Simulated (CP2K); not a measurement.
**C7H12O2 (butyl acrylate): RM1**

What is the energy difference between two shapes of C7H12O2 (butyl acrylate) at RM1? 

Program for the calculation: CP2K 2026.2.

5 further runs of the same task are left out: 1 that didn't finish, 4 set aside as unsound or not needed.

## 1. Starting point

The species is C7H12O2 (21 atoms), meant as a singlet with charge 0. SMILES: `C=CC(=O)OCCCC`. Geometry: relaxed at GFN2-xTB. This is one conformer, not always the lowest.

Some bond lengths: C1–C2 1.325 Å, C2–C3 1.480 Å, C3–O4 1.207 Å, C3–O5 1.339 Å, O5–C6 1.426 Å, C6–C7 1.527 Å, C7–C8 1.528 Å, C8–C9 1.524 Å, C1–H10 1.077 Å, C1–H11 1.077 Å, C2–H12 1.081 Å, C6–H13 1.094 Å, C6–H14 1.093 Å, C7–H15 1.093 Å, C7–H16 1.092 Å, C8–H17 1.092 Å. Some angles: C1–C2–C3 124.0°, C2–C3–O4 123.4°, C2–C3–O5 112.8°, O4–C3–O5 123.8°, C3–O5–C6 116.8°, O5–C6–C7 111.3°, C6–C7–C8 112.7°, C7–C8–C9 113.1°, C1–C2–H12 122.3°, C3–C2–H12 113.7°.

## 2. Energy and forces at RM1

The input, molecule.xyz:

```xyz
21

C      1.647560     3.390150    -1.320460
C      2.274740     2.320120    -0.855660
C      1.596280     1.187510    -0.186630
O      2.179170     0.215770     0.230340
O      0.272680     1.362610    -0.085290
C     -0.468620     0.314630     0.536400
C     -0.764760    -0.814860    -0.448360
C     -1.732000    -1.852240     0.119420
C     -1.147700    -2.638060     1.287530
H      0.579200     3.492530    -1.230490
H      2.178810     4.193100    -1.803060
H      3.345510     2.197600    -0.936430
H      0.102710    -0.061960     1.390150
H     -1.393210     0.783720     0.880870
H     -1.193960    -0.374510    -1.351840
H      0.176190    -1.297420    -0.719700
H     -2.651650    -1.354750     0.436080
H     -1.991410    -2.548770    -0.680680
H     -0.980680    -1.995800     2.147960
H     -0.199080    -3.088050     1.005010
H     -1.829760    -3.431310     1.584850
```

The input, mol.inp:

```
&FORCE_EVAL
   METHOD QS
   &DFT
      &QS
         METHOD RM1
         EPS_DEFAULT 1.0E-10
         &SE
            &COULOMB
               CUTOFF [angstrom] 50
               RC_RANGE [angstrom] 0
            &END COULOMB
            &EXCHANGE
               CUTOFF [angstrom] 50
               RC_RANGE [angstrom] 0
            &END EXCHANGE
         &END SE
      &END QS
      &POISSON
         PERIODIC NONE
         POISSON_SOLVER ANALYTIC
      &END POISSON
      &SCF
         SCF_GUESS ATOMIC
         EPS_SCF 1.0E-07
         MAX_SCF 100
         ADDED_MOS 2
         &DIAGONALIZATION
            ALGORITHM STANDARD
         &END DIAGONALIZATION
         &MIXING
            METHOD DIRECT_P_MIXING
            ALPHA 0.4
         &END MIXING
      &END SCF
      &PRINT
         &MOMENTS
            PERIODIC F
            REFERENCE COM
            MAX_MOMENT 1
         &END MOMENTS
         &MO ON
            ENERGIES T
            OCCUPATION_NUMBERS T
            NDIGITS 6
            &EACH
               QS_SCF 0
            &END EACH
            ADD_LAST NUMERIC
         &END MO
         &HIRSHFELD OFF
         &END HIRSHFELD
      &END PRINT
   &END DFT
   &SUBSYS
      &CELL
         ABC 18 19.6 16
         PERIODIC NONE
      &END CELL
      &TOPOLOGY
         COORD_FILE_NAME molecule.xyz
         COORD_FILE_FORMAT XYZ
         &CENTER_COORDINATES
         &END CENTER_COORDINATES
      &END TOPOLOGY
   &END SUBSYS
   &PRINT
      &FORCES ON
      &END FORCES
   &END PRINT
&END FORCE_EVAL

&GLOBAL
   PROJECT_NAME mol
   RUN_TYPE ENERGY_FORCE
   PRINT_LEVEL MEDIUM
&END GLOBAL
```

Started as:

```
$ OMP_NUM_THREADS=1 cp2k.psmp -i mol.inp -o mol.out
```

Log:

```text
CP2K| version string:                                       CP2K version 2026.2
[...]
 GLOBAL| Method name                                                        CP2K
[...]
 GLOBAL| Run type                                                   ENERGY_FORCE
[...]
                             - Atoms:                                         21
[...]
                             - Spherical basis functions:                     48
[...]
 Number of electrons:                                                         52
[...]
     1 P_Mix/Diag. 0.40E+00    0.0     0.79571233       -46.7739219867 -4.68E+01
[...]
    19 DIIS/Diag.  0.37E-07    0.0     0.00000006       -61.7512623218 -5.26E-13
  *** SCF run converged in    19 steps ***
  Core-core repulsion energy [eV]:                           6035.94632896734583
  Core Hamiltonian energy [eV]:                             -2664.46432924690816
  Two-electron integral energy [eV]:                       -10103.63860477051458
  Electronic energy [eV]:                                   -7716.28363163216545
  Total energy [eV]:                                        -1680.33730266481984
  Atomic reference energy [eV]:                              1676.83140234476764
  Heat of formation [kcal/mol]:                               -80.84798843000557
[...]
 SE_DIPOLE| Moment [Debye]          1.37802890      -1.32302477       0.66565540
 SE_DIPOLE| Derivative [a.u.]       0.00000000       0.00000000       0.00000000
 ENERGY| Total FORCE_EVAL ( QS ) energy [hartree]            -61.751262321778484
 FORCES| Atomic forces [hartree/bohr]
 FORCES|   Atom     x               y               z               |f|
 FORCES|      1  4.42932199E-04 -5.96088533E-03  2.97675493E-03   6.67753044E-03
 FORCES|      2 -4.49535160E-03 -3.20465361E-03  2.21417588E-03   5.94815648E-03
 FORCES|      3  1.64320668E-02  2.58144259E-02 -1.68426118E-02   3.49295144E-02
 FORCES|      4  6.90399069E-03 -2.26708826E-02  9.67315888E-03   2.55969531E-02
 FORCES|      5 -2.80503436E-02 -1.23870166E-02  6.11151818E-03   3.12667653E-02
 FORCES|      6  8.10344551E-03  8.24501590E-04 -7.43629071E-03   1.10292362E-02
 FORCES|      7 -3.92576175E-04  2.99676725E-03  8.65269123E-03   9.16535845E-03
 FORCES|      8  1.15435926E-02  5.60689622E-03  6.52635998E-03   1.43974022E-02
 FORCES|      9 -3.18596712E-03  8.95911160E-03 -1.14085712E-02   1.48516519E-02
 FORCES|     10 -6.59533841E-03  7.39952525E-03 -2.91633971E-03   1.03323037E-02
 FORCES|     11  9.47248165E-05  6.06417728E-03 -3.09828775E-03   6.81047766E-03
 FORCES|     12  1.05096625E-02 -1.33111091E-03 -6.62553466E-04   1.06143224E-02
 FORCES|     13 -7.51297057E-04 -4.26258430E-03  1.46934958E-02   1.53177312E-02
[...]
```

Run time: 1.2 s. Hardware: 1 thread of Intel Xeon Platinum 8488C (Sapphire Rapids), shared host; peak memory 0.19 GiB.

## 3. The distorted shape, same level

The input, molecule.xyz:

```xyz
21

C      1.689079     3.310074    -1.344994
C      2.277394     2.319879    -0.802661
C      1.641587     1.198231    -0.144145
O      2.142068     0.117036     0.228359
O      0.332128     1.367827    -0.105384
C     -0.554290     0.374857     0.568477
C     -0.728137    -0.827840    -0.406696
C     -1.795926    -1.931548     0.141830
C     -1.156654    -2.539956     1.252155
H      0.606777     3.500439    -1.267090
H      2.164800     4.179661    -1.696708
H      3.314678     2.284557    -0.866915
H      0.100664    -0.025136     1.455381
H     -1.402566     0.781791     0.899651
H     -1.141162    -0.262212    -1.406154
H      0.134397    -1.401976    -0.722023
H     -2.592581    -1.300379     0.458324
H     -2.006597    -2.540769    -0.622222
H     -0.992925    -2.017435     2.160550
H     -0.285152    -3.140885     0.981078
H     -1.850097    -3.408192     1.646688
```

The input, run.inp:

```
&FORCE_EVAL
   METHOD QS
   &DFT
      &QS
         METHOD RM1
         EPS_DEFAULT 1.0E-10
         &SE
            &COULOMB
               CUTOFF [angstrom] 50
               RC_RANGE [angstrom] 0
            &END COULOMB
            &EXCHANGE
               CUTOFF [angstrom] 50
               RC_RANGE [angstrom] 0
            &END EXCHANGE
         &END SE
      &END QS
      &POISSON
         PERIODIC NONE
         POISSON_SOLVER ANALYTIC
      &END POISSON
      &SCF
         SCF_GUESS ATOMIC
         EPS_SCF 1.0E-07
         MAX_SCF 100
         ADDED_MOS 2
         &DIAGONALIZATION
            ALGORITHM STANDARD
         &END DIAGONALIZATION
         &MIXING
            METHOD DIRECT_P_MIXING
            ALPHA 0.4
         &END MIXING
      &END SCF
      &PRINT
         &MOMENTS
            PERIODIC F
            REFERENCE COM
            MAX_MOMENT 1
         &END MOMENTS
         &MO ON
            ENERGIES T
            OCCUPATION_NUMBERS T
            NDIGITS 6
            &EACH
               QS_SCF 0
            &END EACH
            ADD_LAST NUMERIC
         &END MO
         &HIRSHFELD OFF
         &END HIRSHFELD
      &END PRINT
   &END DFT
   &SUBSYS
      &CELL
         ABC 17.9 19.6 15.9
         PERIODIC NONE
      &END CELL
      &TOPOLOGY
         COORD_FILE_NAME molecule.xyz
         COORD_FILE_FORMAT XYZ
         &CENTER_COORDINATES
         &END CENTER_COORDINATES
      &END TOPOLOGY
   &END SUBSYS
   &PRINT
      &FORCES ON
      &END FORCES
   &END PRINT
&END FORCE_EVAL

&GLOBAL
   PROJECT_NAME run
   RUN_TYPE ENERGY_FORCE
   PRINT_LEVEL MEDIUM
&END GLOBAL
```

Started as:

```
$ OMP_NUM_THREADS=1 cp2k.psmp -i run.inp -o run.out
```

Log:

```text
CP2K| version string:                                       CP2K version 2026.2
[...]
 GLOBAL| Method name                                                        CP2K
[...]
 GLOBAL| Run type                                                   ENERGY_FORCE
[...]
                             - Atoms:                                         21
[...]
                             - Spherical basis functions:                     48
[...]
 Number of electrons:                                                         52
[...]
     1 P_Mix/Diag. 0.40E+00    0.0     0.81259490       -46.7591398777 -4.68E+01
[...]
    23 DIIS/Diag.  0.52E-07    0.0     0.00000007       -61.6788419072 -2.98E-13
  *** SCF run converged in    23 steps ***
  Core-core repulsion energy [eV]:                           6034.95170389112809
  Core Hamiltonian energy [eV]:                             -2664.85044727001468
  Two-electron integral energy [eV]:                       -10096.93579917052375
  Electronic energy [eV]:                                   -7713.31834685527701
  Total energy [eV]:                                        -1678.36664296414824
  Atomic reference energy [eV]:                              1676.83140234476764
  Heat of formation [kcal/mol]:                               -35.40349254171095
[...]
 SE_DIPOLE| Moment [Debye]          1.59010588      -1.59181585       0.35893459
 SE_DIPOLE| Derivative [a.u.]       0.00000000       0.00000000       0.00000000
 ENERGY| Total FORCE_EVAL ( QS ) energy [hartree]            -61.678841907180953
 FORCES| Atomic forces [hartree/bohr]
 FORCES|   Atom     x               y               z               |f|
 FORCES|      1 -6.51531847E-02  5.82213821E-02 -5.47203001E-03   8.75477580E-02
 FORCES|      2  2.56371674E-02 -4.49767897E-02  2.12395871E-02   5.59579845E-02
 FORCES|      3  2.57071582E-02 -6.78754040E-02  9.09866120E-03   7.31485754E-02
 FORCES|      4 -1.07126920E-02  4.31926916E-02 -1.04982179E-02   4.57228932E-02
 FORCES|      5 -8.31423905E-02 -1.85334596E-02  2.58440418E-02   8.90171934E-02
 FORCES|      6  1.40369309E-01 -5.93165646E-02 -2.83320663E-02   1.54999044E-01
 FORCES|      7 -5.40779089E-02  3.15013126E-02 -3.32289651E-02   7.08584297E-02
 FORCES|      8  4.70933877E-02  1.23538288E-01 -1.05923136E-02   1.32633679E-01
 FORCES|      9 -9.57015342E-03 -1.00164909E-01  5.62365003E-02   1.15269861E-01
 FORCES|     10  3.19731458E-03 -2.88723802E-03 -7.45921681E-03   8.61387713E-03
 FORCES|     11  1.42196827E-02  1.73569410E-02 -1.74291538E-02   2.84119373E-02
 FORCES|     12  4.43601333E-02 -8.06898402E-03  1.97436583E-03   4.51312314E-02
 FORCES|     13 -2.48577449E-02  1.11117245E-02 -1.23474040E-02   2.98970950E-02
[...]
```

Wall time 1.3 s (1 thread of Intel Xeon Platinum 8488C (Sapphire Rapids), shared host); peak memory 0.19 GiB.

## 4. Results

At RM1:

| quantity | value |
| --- | --- |
| first shape: total energy | -61.75126 Eh |
| first shape: dipole moment | 2.02 D |
| first shape: HOMO energy | -10.87 eV |
| first shape: LUMO energy | 0.31 eV |
| first shape: HOMO–LUMO gap | 11.18 eV |
| first shape: heat of formation at this unrelaxed shape | -80.8 kcal/mol |
| first shape: largest force on an atom | 1.796 eV/Å |
| distorted shape: total energy | -61.67884 Eh |
| distorted shape: dipole moment | 2.28 D |
| distorted shape: HOMO energy | -10.84 eV |
| distorted shape: LUMO energy | 0.30 eV |
| distorted shape: HOMO–LUMO gap | 11.14 eV |
| distorted shape: heat of formation at this unrelaxed shape | -35.4 kcal/mol |
| distorted shape: largest force on an atom | 7.970 eV/Å |
| energy change with the atoms displaced | 1.971 eV |

With the atoms displaced the energy rises by 1.97 eV (45 kcal/mol). The first shape isn't relaxed at this level, so the change isn't measured from a minimum. The largest force (first shape) is 1.80 eV/Å: the shape isn't a stationary point for this species at this level.
